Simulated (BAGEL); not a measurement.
# ZnHOF (SMILES [OH][Zn][F]) at HF/3-21G (density fitting with qzvpp-jkfit)

What is the energy change on altering one bond length of ZnHOF at HF/3-21G (density fitting with qzvpp-jkfit)? 

Program for the calculation: BAGEL 1.2.2.

10 further runs of the same task are left out: 3 that didn't finish, 7 set aside as unsound or not needed. Runs told in other sessions of the task aren't counted.

## Step 1: The structure to begin with

ZnHOF: 4 atoms, total charge 0, spin state singlet. As SMILES, `[OH][Zn][F]`. The shape is that of a PBE0-D4/def2-TZVP optimisation.

Bond lengths: O1–Zn2 1.759 Å, Zn2–F3 1.739 Å, O1–H4 0.959 Å. Angles: O1–Zn2–F3 176.0°, Zn2–O1–H4 115.0°.

## Step 2: The energy at HF/3-21G (density fitting with qzvpp-jkfit)

input.json

```json
{ "bagel": [

{
  "title": "molecule",
  "basis": "3-21g",
  "df_basis": "qzvpp-jkfit",
  "angstrom": true,
  "geometry": [
    { "atom": "O", "xyz": [      -1.142400,       0.290900,      -0.276000 ] },
    { "atom": "Zn", "xyz": [       0.408800,      -0.296000,       0.310600 ] },
    { "atom": "F", "xyz": [       1.882200,      -0.937700,       0.974300 ] },
    { "atom": "H", "xyz": [      -1.093100,       0.882500,      -1.029300 ] }
  ]
},

{ "title": "hf", "charge": 0 },

{ "title": "print", "file": "orbitals.molden", "orbitals": true }

]}
```

Run with:

```
$ BAGEL_NUM_THREADS=1 BAGEL input.json > input.out
```

The log of the run:

```text
* using 1 threads per process

  ===============================================================
  ===============================================================

  *** Geometry ***

  { "atom" : "O", "xyz" : [     -2.158823,      0.549721,     -0.521564 ] },
  { "atom" : "Zn", "xyz" : [      0.772520,     -0.559359,      0.586949 ] },
  { "atom" : "F", "xyz" : [      3.556843,     -1.771996,      1.841160 ] },
  { "atom" : "H", "xyz" : [     -2.065660,      1.667683,     -1.945095 ] },

  Number of auxiliary basis functions:      436

  Since a DF basis is specified, we compute 2- and 3-index integrals:
    o Being stored without compression. Storage requirement is 0.008 GB

  Number of basis functions:       47
  Number of electrons      :       48

    * METHOD: MOLECULE                             0.14

  *** RHF ***

  === Nuclear Repulsion ===
   177.6705009117

      * DIIS with orbital gradients will be used.

  === RHF iteration (3-21g) ===
      0      -1942.76166912          0.03643055           0.04
      1      -1942.89960628          0.02408704           0.03
      2      -1942.97929511          0.00140579           0.03
      3      -1942.98013129          0.00061008           0.03
      4      -1942.98026288          0.00024926           0.04
      5      -1942.98029101          0.00004299           0.03
      6      -1942.98029202          0.00001362           0.04
      7      -1942.98029206          0.00000621           0.04
      8      -1942.98029207          0.00000215           0.04
      9      -1942.98029207          0.00000094           0.04
     10      -1942.98029207          0.00000030           0.04
     11      -1942.98029207          0.00000010           0.04
     12      -1942.98029207          0.00000003           0.04
     13      -1942.98029207          0.00000001           0.04
     14      -1942.98029207          0.00000000           0.04
    * SCF iteration converged.

    * Permanent dipole moment:
           (    0.046924,    -0.562273,     0.706497) a.u.

    * METHOD: HF                                   0.69

    * METHOD: PRINT                                0.01

  ===============================================================
```

It took 0.99 s on 1 thread of Arm Neoverse V1, shared host; peak memory 0.081 GiB.

## Step 3: The distorted shape at the same level

input.json

```json
{ "bagel": [

{
  "title": "molecule",
  "basis": "3-21g",
  "df_basis": "qzvpp-jkfit",
  "angstrom": true,
  "geometry": [
    { "atom": "O", "xyz": [      -1.879103,       0.611752,      -0.607852 ] },
    { "atom": "Zn", "xyz": [      -0.327903,       0.024852,      -0.021252 ] },
    { "atom": "F", "xyz": [       1.882200,      -0.937700,       0.974300 ] },
    { "atom": "H", "xyz": [      -1.829803,       1.203352,      -1.361152 ] }
  ]
},

{ "title": "hf" },

{ "title": "print", "file": "orbitals.molden", "orbitals": true }

]}
```

Run with:

```
$ BAGEL_NUM_THREADS=1 BAGEL input.json > input.out
```

The log of the run:

```text
* using 1 threads per process

  ===============================================================
  ===============================================================

  *** Geometry ***

  { "atom" : "O", "xyz" : [     -3.550990,      1.156044,     -1.148674 ] },
  { "atom" : "Zn", "xyz" : [     -0.619647,      0.046963,     -0.040160 ] },
  { "atom" : "F", "xyz" : [      3.556843,     -1.771996,      1.841160 ] },
  { "atom" : "H", "xyz" : [     -3.457827,      2.274006,     -2.572204 ] },

  Number of auxiliary basis functions:      436

  Since a DF basis is specified, we compute 2- and 3-index integrals:
    o Being stored without compression. Storage requirement is 0.008 GB

  Number of basis functions:       47
  Number of electrons      :       48

    * METHOD: MOLECULE                             0.14

  *** RHF ***

  === Nuclear Repulsion ===
   147.9013036019

      * DIIS with orbital gradients will be used.

  === RHF iteration (3-21g) ===
      0      -1942.57404403          0.03765493           0.04
      1      -1942.69054371          0.03111348           0.04
      2      -1942.84011021          0.00268740           0.04
      3      -1942.84255316          0.00151209           0.04
      4      -1942.84333876          0.00056818           0.03
      5      -1942.84360730          0.00012727           0.04
      6      -1942.84361805          0.00002887           0.04
      7      -1942.84361826          0.00001427           0.04
      8      -1942.84361835          0.00000510           0.04
      9      -1942.84361836          0.00000291           0.04
     10      -1942.84361837          0.00000117           0.04
     11      -1942.84361837          0.00000058           0.04
     12      -1942.84361837          0.00000035           0.04
     13      -1942.84361837          0.00000013           0.04
     14      -1942.84361837          0.00000003           0.04
     15      -1942.84361837          0.00000001           0.04
     16      -1942.84361837          0.00000001           0.04
    * SCF iteration converged.

    * Permanent dipole moment:
           (    0.979463,    -0.967595,     1.125528) a.u.

    * METHOD: HF                                   0.78

    * METHOD: PRINT                                0.01

  ===============================================================
```

Wall time 1.1 s (1 thread of Arm Neoverse V1, shared host); peak memory 0.081 GiB.

## Step 4: What came out

At HF/3-21G (density fitting with qzvpp-jkfit):

```
                                                          quantity           value
                                         first shape: total energy  -1942.98029 Eh
                                        first shape: dipole moment          2.30 D
                                          first shape: HOMO energy       -12.18 eV
                                          first shape: LUMO energy         1.43 eV
                                        first shape: HOMO–LUMO gap        13.61 eV
                                     distorted shape: total energy  -1942.84362 Eh
                                    distorted shape: dipole moment          4.52 D
                                      distorted shape: HOMO energy       -10.54 eV
                                      distorted shape: LUMO energy         0.13 eV
                                    distorted shape: HOMO–LUMO gap        10.66 eV
energy change with the Zn2–F3 bond stretched from 1.739 to 2.608 Å        3.719 eV
```

In words: With the Zn2–F3 bond stretched from 1.739 to 2.608 Å the energy rises by 3.72 eV (359 kJ/mol). The first shape isn't relaxed at this level, so the change isn't measured from a minimum.
